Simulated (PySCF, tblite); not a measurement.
# C3H7BO: geometry, NMR shifts and spin-spin couplings

What NMR shifts and spin-spin couplings should C3H7BO (`BOCC=C`) show?

Computed with tblite 0.8.0 and PySCF 2.14.0, with density-fitted response routines of our own, on a single molecule in the gas phase. Atoms are numbered from 0 throughout.

### 1 Starting geometry

12 atoms, charge 0, multiplicity 1; geometry from: force field or distance geometry start.

Bonds of the start (Å): B0–O1 1.46, O1–C2 1.40, C2–C3 1.51, C3–C4 1.33, B0–H5 1.19, B0–H6 1.19, C2–H7 1.11, C2–H8 1.12, C3–H9 1.10, C4–H10 1.09, C4–H11 1.08.

### 2 Relaxing the molecule with GFN2-xTB, one coordinate held

Job settings and geometry (Å):

```
{"job": {"kind": "relax", "xc": "GFN2-xTB", "basis": "xTB"}, "charge": 0, "multiplicity": 1}
B     -0.140800     1.603100     0.756800
O      0.645500     0.374500     0.763200
C      0.307500    -0.413200    -0.344300
C     -1.163300    -0.734700    -0.284700
C     -2.098700     0.208000    -0.332200
H     -1.196300     1.642500     1.310900
H      0.262500     2.573200     0.208500
H      0.871600    -1.365700    -0.354000
H      0.488300     0.135500    -1.301400
H     -1.471500    -1.781800    -0.179700
H     -3.151400    -0.058800    -0.293800
H     -1.827000     1.252600    -0.437600
```

On the command line:

```sh
> OMP_NUM_THREADS=1 python probes_run.py task.json out
```

This one command runs all jobs of the session in turn.

Standard output:

```text
step      E/eV     max force
  0    -414.71142    1.981
  1    -414.81648    1.227
  2    -414.91364    1.325
  3    -414.97015    0.914
  4    -415.08253    1.070
  5    -415.13215    0.950
  6    -415.21141    1.057
  7    -415.24738    0.859
  8    -415.27459    0.914
  9    -415.31644    0.962
 10    -415.36075    0.958
 11    -415.41060    0.927
 12    -415.45217    0.987
 13    -415.49282    1.143
 14    -415.54589    1.292
 15    -415.59662    1.324
 16    -415.61580    1.935
 17    -415.68153    1.048
 18    -415.72178    0.935
 19    -415.76666    0.780
 20    -415.80628    0.719
 21    -415.84317    0.651
 22    -415.85948    0.653
 23    -415.88535    0.758
 24    -415.90001    0.666
 25    -415.91938    0.608
 26    -415.93029    0.488
 27    -415.94487    0.392
 28    -415.95504    0.401
 29    -415.96604    0.314
 30    -415.97044    0.303
 31    -415.97256    0.314
 32    -415.97415    0.347
 33    -415.97531    0.349
 34    -415.97587    0.353
 35    -415.97617    0.357
 36    -415.97651    0.369
 37    -415.97684    0.386
 38    -415.97712    0.408
 39    -415.97730    0.423
 40    -415.97744    0.432
 41    -415.97759    0.436
 42    -415.97775    0.437
 43    -415.97788    0.434
 44    -415.97795    0.431
 45    -415.97798    0.430
 46    -415.97802    0.429
 47    -415.97806    0.429
 48    -415.97810    0.429
 49    -415.97812    0.429
 50    -415.97814    0.428
 51    -415.97816    0.427
 52    -415.97818    0.424
 53    -415.97820    0.421
 54    -415.97822    0.419
 55    -415.97827    0.415
 56    -415.97840    0.406
 57    -415.97888    0.381
 58    -415.97963    0.468
 59    -415.98121    0.308
 60    -415.98557    0.325
 61    -415.97701    0.383
 62    -415.95954    0.607
 63    -415.97832    0.391
 64    -415.97956    0.370
 65    -415.99055    0.365
 66    -415.96990    0.887
 67    -415.99082    0.419
 68    -415.99033    0.463
 69    -415.99147    0.382
 70    -415.99215    0.347
 71    -415.99553    0.276
 72    -416.00272    0.223
 73    -416.00908    0.673
 74    -416.01817    0.296
 75    -416.02616    0.252
 76    -416.03610    0.649
 77    -416.04073    0.323
 78    -416.04371    0.260
 79    -416.04864    0.394
 80    -416.05132    0.302
 81    -416.05431    0.241
 82    -416.06354    0.255
 83    -416.06753    0.332
 84    -416.07283    0.239
 85    -416.07657    0.232
 86    -416.07940    0.195
 87    -416.08208    0.149
 88    -416.08636    0.148
 89    -416.09034    0.122
 90    -416.09373    0.103
 91    -416.09526    0.134
 92    -416.09652    0.152
 93    -416.09789    0.172
 94    -416.09968    0.153
 95    -416.10083    0.193
 96    -416.10284    0.259
 97    -416.10569    0.260
 98    -416.10969    0.189
 99    -416.11312    0.222
100    -416.11521    0.165
101    -416.11657    0.171
102    -416.11746    0.086
103    -416.11822    0.082
104    -416.11900    0.158
105    -416.11985    0.089
106    -416.12041    0.074
107    -416.12067    0.077
108    -416.12111    0.048
109    -416.12157    0.044
110    -416.12184    0.040
111    -416.12199    0.062
112    -416.12217    0.068
113    -416.12241    0.060
114    -416.12259    0.028
115    -416.12266    0.037
116    -416.12270    0.021
117    -416.12271    0.009
```

One coordinate is held by a constraint (a dihedral, as typed in the start), so the force along it need not vanish.

Step by step: (not every step is listed)

```tsv
step	energy from step 0 (eV)	largest force (eV/Å)
0	0.0000	1.9813
1	-0.1051	1.2265
2	-0.2022	1.3251
3	-0.2587	0.9140
4	-0.3711	1.0705
5	-0.4207	0.9496
6	-0.5000	1.0567
7	-0.5360	0.8592
8	-0.5632	0.9136
18	-1.0104	0.9353
28	-1.2436	0.4013
38	-1.2657	0.4079
48	-1.2667	0.4294
58	-1.2682	0.4682
68	-1.2789	0.4635
78	-1.3323	0.2602
88	-1.3749	0.1478
98	-1.3983	0.1889
108	-1.4097	0.0481
112	-1.4108	0.0677
113	-1.4110	0.0600
114	-1.4112	0.0276
115	-1.4112	0.0371
116	-1.4113	0.0211
117	-1.4113	0.0090
```

Close pairs (by a distance rule), those that changed most:

```tsv
bond	before (Å)	after (Å)	change (Å)
B0–O1	1.459	1.324	-0.135
C2–H8	1.118	1.096	-0.022
B0–H5	1.193	1.172	-0.021
O1–C2	1.400	1.418	+0.017
C3–H9	1.097	1.082	-0.015
C4–H10	1.087	1.076	-0.010
C3–C4	1.329	1.319	-0.010
C2–H7	1.107	1.099	-0.008
```

The final coordinates are the input of the step that follows.

### 3 Shielding tensors: PBE0/pcSseg-1

Job settings and geometry (Å):

```
{"job": {"kind": "nmr", "xc": "PBE0", "basis": "pcSseg-1", "pop": true}, "charge": 0, "multiplicity": 1}
B      0.210285     1.503779     1.388405
O      0.651405     0.396636     0.811685
C      0.114890    -0.142656    -0.384489
C     -1.339305    -0.484511    -0.254313
C     -2.258409    -0.180154    -1.150030
H      0.765450     1.800722     2.377212
H     -0.669749     2.154499     0.944519
H      0.690209    -1.055382    -0.591993
H      0.265367     0.561766    -1.211061
H     -1.596319    -1.009736     0.655851
H     -3.291166    -0.454870    -1.021217
H     -2.013515     0.348577    -2.056676
```

With the program's defaults for keys left out, this is: GIAO PBE0/pcSseg-1 NMR shielding, non-relativistic, gas phase.

Standard output:

```text
coarse grid: 9776 points
cycle   1  E = -218.2025109462  dE =  4.931e-01  |g| = 5.571e-01  |ddm| = 2.872e+00
cycle   2  E = -218.1320020793  dE =  7.051e-02  |g| = 8.433e-01  |ddm| = 1.056e+00
cycle   3  E = -218.2614929899  dE = -1.295e-01  |g| = 1.026e-01  |ddm| = 7.105e-01
cycle   4  E = -218.2635509431  dE = -2.058e-03  |g| = 2.883e-02  |ddm| = 8.853e-02
cycle   5  E = -218.2637346991  dE = -1.838e-04  |g| = 9.855e-03  |ddm| = 2.803e-02
cycle   6  E = -218.2637563683  dE = -2.167e-05  |g| = 4.012e-03  |ddm| = 1.015e-02
cycle   7  E = -218.2637603546  dE = -3.986e-06  |g| = 5.064e-04  |ddm| = 3.184e-03
final grid: 93648 points
cycle   8  E = -218.3045494675  dE = -2.799e-05  |g| = 1.002e-02  |ddm| = 2.021e-02
cycle   9  E = -218.3045289602  dE =  2.051e-05  |g| = 1.490e-02  |ddm| = 1.452e-02
cycle  10  E = -218.3045690519  dE = -4.009e-05  |g| = 1.523e-03  |ddm| = 9.481e-03
cycle  11  E = -218.3045695757  dE = -5.237e-07  |g| = 1.782e-04  |ddm| = 1.426e-03
cycle  12  E = -218.3045695821  dE = -6.425e-09  |g| = 7.283e-05  |ddm| = 1.919e-04
cycle  13  E = -218.3045695831  dE = -1.041e-09  |g| = 3.653e-05  |ddm| = 7.381e-05
cycle  14  E = -218.3045695835  dE = -3.324e-10  |g| = 7.193e-06  |ddm| = 3.387e-05
converged SCF energy = -218.3045695835

GIAO shielding tensors (ppm)
atom      isotropic    diamagn.    paramagn.     s11        s22        s33       span
  0 B       53.994     195.683    -141.688     15.519     39.508    106.956     91.437
  1 O      109.388     393.953    -284.566    -92.768     57.771    363.161    455.929
  2 C      110.946     243.943    -132.997     87.656     98.305    146.877     59.221
  3 C       39.857     257.745    -217.888    -78.238     47.562    150.246    228.484
  4 C       62.378     253.772    -191.394    -50.913     74.048    163.998    214.911
  5 H       26.588      30.411      -3.823     26.184     26.283     27.297      1.114
  6 H       26.366      31.125      -4.759     24.304     26.128     28.666      4.363
  7 H       26.513      29.300      -2.788     22.931     26.962     29.645      6.714
  8 H       27.187      31.164      -3.977     24.002     27.255     30.303      6.301
  9 H       25.518      31.646      -6.128     23.164     25.368     28.022      4.858
 10 H       26.170      28.555      -2.385     23.322     25.659     29.530      6.208
 11 H       26.172      31.036      -4.864     22.940     25.891     29.684      6.743
```

Run time: 17 s. Hardware: 1 thread of Arm Neoverse N1, shared host; peak memory 0.53 GiB.

Shifts follow as δ = σ(reference) − σ, with reference shieldings (ppm) from runs at the same level and on the same kind of geometry: 1H TMS 31.72, 13C TMS 186.9, 17O H2O 336.1, 11B BF3·OEt2 100.1. The references are single molecules in the gas phase, so shifts against H2O, NH3, PH3, H3PO4 or CFCl3 are not on the usual liquid scales and can be off by tens of ppm. Each atom is listed at this fixed geometry, with no averaging over motion; a spectrum would average atoms that exchange fast.

```tsv
atoms	environment	σ (ppm)	δ (ppm)
C3	alkene CH	39.9	147.1
C4	terminal =CH2 carbon	62.4	124.5
C2	allylic sp3 CH2 bonded to O	110.9	76.0
H9	hydrogen on an alkene CH	25.52	6.20
H10	hydrogen on a terminal =CH2 carbon	26.17	5.55
H11	hydrogen on a terminal =CH2 carbon	26.17	5.55
H6	hydrogen on a boron bonded to O	26.37	5.35
H7	hydrogen on an allylic sp3 CH2 bonded to O	26.51	5.20
H5	hydrogen on a boron bonded to O	26.59	5.13
H8	hydrogen on an allylic sp3 CH2 bonded to O	27.19	4.53
B0	boron bonded to O, 2 H	54.0	46.1
O1	oxygen bonded to C, B	109.4	226.7
```

The run also stored atomic charges by several schemes (e):

```tsv
atoms	Mulliken	IAO	Hirshfeld	ESP fit
B0	0.28	0.13	0.15	0.46
O1	-0.47	-0.35	-0.15	-0.40
C2	0.14	-0.06	0.02	0.13
C3	-0.31	-0.15	-0.04	-0.13
C4	-0.13	-0.31	-0.09	-0.48
```

Mayer bond orders: B0–O1 1.28, O1–C2 0.84, C2–C3 1.04, C3–C4 1.97.

### 4 Spin-spin couplings: B3LYP/pcJ-1

Same as in step 3 but for these lines:

```diff
@@ -1,2 +1,2 @@
-{"job": {"kind": "nmr", "xc": "PBE0", "basis": "pcSseg-1", "pop": true}, "charge": 0, "multiplicity": 1}
+{"job": {"kind": "j", "xc": "B3LYP", "basis": "pcJ-1"}, "charge": 0, "multiplicity": 1}
 B      0.210285     1.503779     1.388405
```

With the program's defaults for keys left out, this is: B3LYP/pcJ-1 indirect spin-spin coupling, non-relativistic, gas phase.

Standard output:

```text
coarse grid: 9776 points
cycle   1  E = -218.4912923411  dE =  4.365e-01  |g| = 6.401e-01  |ddm| = 2.673e+00
cycle   2  E = -218.3637398211  dE =  1.276e-01  |g| = 1.057e+00  |ddm| = 1.293e+00
cycle   3  E = -218.5647990543  dE = -2.011e-01  |g| = 1.385e-01  |ddm| = 9.237e-01
cycle   4  E = -218.5684169594  dE = -3.618e-03  |g| = 4.372e-02  |ddm| = 1.190e-01
cycle   5  E = -218.5688222233  dE = -4.053e-04  |g| = 1.546e-02  |ddm| = 3.834e-02
cycle   6  E = -218.5688758011  dE = -5.358e-05  |g| = 5.864e-03  |ddm| = 1.465e-02
cycle   7  E = -218.5688842007  dE = -8.400e-06  |g| = 7.733e-04  |ddm| = 4.487e-03
final grid: 93648 points
cycle   8  E = -218.6192806059  dE = -1.165e-04  |g| = 5.970e-03  |ddm| = 1.596e-02
cycle   9  E = -218.6192759305  dE =  4.675e-06  |g| = 7.619e-03  |ddm| = 8.528e-03
cycle  10  E = -218.6192876131  dE = -1.168e-05  |g| = 1.373e-03  |ddm| = 5.275e-03
cycle  11  E = -218.6192879059  dE = -2.928e-07  |g| = 5.492e-04  |ddm| = 1.337e-03
cycle  12  E = -218.6192879665  dE = -6.055e-08  |g| = 5.193e-05  |ddm| = 3.818e-04
cycle  13  E = -218.6192879672  dE = -6.640e-10  |g| = 1.773e-05  |ddm| = 5.624e-05
converged SCF energy = -218.6192879672

Indirect spin-spin couplings (Hz)
  i      j    bonds     total        FC       PSO       DSO        SD
  0 B    1 O    1     -5.277   -12.878     8.033    -0.085    -0.346
  0 B    2 C    2     -1.568    -1.340    -0.105    -0.133     0.010
  0 B    3 C    3      1.178     1.253    -0.034    -0.005    -0.036
  0 B    4 C    4     -0.233    -0.254     0.032    -0.048     0.037
  0 B    5 H    1    147.782   147.836    -1.261     0.734     0.473
  0 B    6 H    1    139.403   139.505    -1.354     0.788     0.463
  0 B    7 H    3      7.945     8.000     0.840    -0.913     0.018
  0 B    8 H    3      1.701     1.932     0.045    -0.267    -0.009
  1 O    2 C    1     19.476    21.041    -1.446    -0.119         -
  1 O    3 C    2      0.235    -0.222     0.460    -0.003         -
  1 O    4 C    3     -1.068    -1.149     0.039     0.042         -
  1 O    5 H    2    -22.492   -23.690     1.084     0.114         -
  1 O    6 H    2      2.150     0.900     1.061     0.190         -
  1 O    7 H    2     -9.238    -8.892    -0.417     0.070         -
  1 O    8 H    2     -1.887    -1.367    -0.647     0.127         -
  1 O    9 H    3     -1.819    -1.679    -0.123    -0.017         -
  1 O   10 H    4      0.729     0.700    -0.148     0.177         -
  1 O   11 H    4      0.815     0.735    -0.054     0.134         -
  2 C    3 C    1     45.565    46.798    -1.464     0.231         -
  2 C    4 C    2      2.805     3.001    -0.160    -0.035         -
  2 C    5 H    3     12.058    12.136     0.438    -0.515         -
  2 C    6 H    3      8.806     8.848    -0.019    -0.023         -
  2 C    7 H    1    153.119   152.178     0.014     0.927         -
  2 C    8 H    1    148.201   147.273    -0.047     0.975         -
  2 C    9 H    2      2.154     2.316     0.022    -0.185         -
  2 C   10 H    3     14.365    14.427     0.400    -0.462         -
  2 C   11 H    3      8.781     8.860    -0.119     0.040         -
  3 C    4 C    1     78.782    88.660   -10.021     0.144         -
  3 C    5 H    4     -0.539    -0.533     0.227    -0.233         -
  3 C    7 H    2     -6.004    -5.942     0.045    -0.107         -
  3 C    8 H    2     -2.215    -1.904    -0.180    -0.132         -
  3 C    9 H    1    162.624   161.644     0.129     0.850         -
  3 C   10 H    2     -0.632     1.211    -1.295    -0.547         -
  3 C   11 H    2     -2.046    -0.096    -1.422    -0.528         -
  4 C    5 H    5      0.545     0.562     0.224    -0.241         -
  4 C    6 H    5      0.534     0.505    -0.020     0.050         -
  4 C    7 H    3      5.886     6.018     0.220    -0.352         -
  4 C    8 H    3      6.254     6.524    -0.286     0.015         -
  4 C    9 H    2      1.006     2.741    -1.170    -0.566         -
  4 C   10 H    1    165.965   165.013     0.410     0.542         -
  4 C   11 H    1    161.368   160.375     0.413     0.580         -
  5 H    6 H    2     18.493    18.551     1.997    -2.055         -
  5 H    7 H    4     -0.457    -0.344     1.617    -1.730         -
  5 H    8 H    4     -1.328    -1.179     1.369    -1.519         -
  6 H    7 H    4     -0.712    -0.572     1.819    -1.959         -
  6 H    8 H    4     -0.776    -0.690    -0.422     0.336         -
  6 H    9 H    5      0.200     0.252     0.128    -0.179         -
  7 H    8 H    2    -13.562   -13.604     2.213    -2.172         -
  7 H    9 H    3      3.054     3.109     0.845    -0.899         -
  7 H   10 H    4     -2.744    -2.611     1.516    -1.649         -
  7 H   11 H    4     -2.897    -2.775     0.808    -0.929         -
  8 H    9 H    3      9.859     9.994     2.767    -2.901         -
  8 H   10 H    4     -0.936    -0.787     1.540    -1.689         -
  8 H   11 H    4     -0.962    -0.983    -1.536     1.557         -
  9 H   10 H    3     11.787    12.237     0.292    -0.743         -
  9 H   11 H    3     18.059    18.609     2.806    -3.356         -
 10 H   11 H    2      0.004    -0.217     3.834    -3.613         -
```

Run time: 37 s. Hardware: 1 thread of Arm Neoverse N1, shared host; peak memory 0.82 GiB.

Couplings of 1 Hz or more, nine at most for each number of bonds (isotopes 11B, 13C, 1H, 17O):

```tsv
pair	bonds	J (Hz)	Fermi contact (Hz)	dihedral (°)
C4–H10	1	166.0	165.0	–
C3–H9	1	162.6	161.6	–
C4–H11	1	161.4	160.4	–
C2–H7	1	153.1	152.2	–
C2–H8	1	148.2	147.3	–
B0–H5	1	147.8	147.8	–
B0–H6	1	139.4	139.5	–
C3–C4	1	78.8	88.7	–
C2–C3	1	45.6	46.8	–
O1–H5	2	-22.5	-23.7	–
H5–H6	2	18.5	18.6	–
H7–H8	2	-13.6	-13.6	–
O1–H7	2	-9.2	-8.9	–
C3–H7	2	-6.0	-5.9	–
C2–C4	2	2.8	3.0	–
C3–H8	2	-2.2	-1.9	–
C2–H9	2	2.2	2.3	–
O1–H6	2	2.1	0.9	–
H9–H11	3	18.1	18.6	180
C2–H10	3	14.4	14.4	179
C2–H5	3	12.1	12.1	180
H9–H10	3	11.8	12.2	-1
H8–H9	3	9.9	10.0	-168
C2–H6	3	8.8	8.8	-1
C2–H11	3	8.8	8.9	0
B0–H7	3	7.9	8.0	-180
C4–H8	3	6.3	6.5	12
H7–H11	4	-2.9	-2.8	–
H7–H10	4	-2.7	-2.6	–
H5–H8	4	-1.3	-1.2	–
```

The spin-dipole term was solved for some atoms only; pairs without it lack that part.

The response was solved for the nuclei of B, C, H alone, so couplings that need other nuclei can be missing.

Quadrupole couplings from the field gradients of the same density:

```tsv
atom	isotope	eQq/h (MHz)	η
O1	17O	-8.661	0.43
B0	11B	4.300	0.35
```

### 5 Summary of results

| quantity | value |
| --- | --- |
| 13C shifts against TMS (PBE0/pcSseg-1) | 147.1, 124.5, 76.0 ppm |
| 1H shifts against TMS (PBE0/pcSseg-1) | 6.20, 5.55, 5.55, 5.35, 5.20, 5.13, 4.53 ppm |
| 11B shifts against BF3·OEt2 (PBE0/pcSseg-1) | 46.1 ppm |
| 17O shifts against H2O (PBE0/pcSseg-1) | 226.7 ppm |
| largest coupling of the table (B3LYP/pcJ-1) | 1J(C,H) C4–H10, 166.0 Hz |

What this shows: The optimisation took 117 steps and gained 1.411 eV; among the close pairs (by a distance rule), B0–O1 changed most, from 1.459 to 1.324 Å. Shifts at one fixed geometry are not the observed spectrum, which averages over the motion. The geometry holds a dihedral fixed, so it need not be a minimum. At PBE0/pcSseg-1: Shielding is most anisotropic at O1 (span 456 ppm, paramagnetic term -285 ppm). Of the pairs tabulated at B3LYP/pcJ-1, C4–H10 couples most strongly (166.0 Hz; Fermi contact 165.0 Hz).
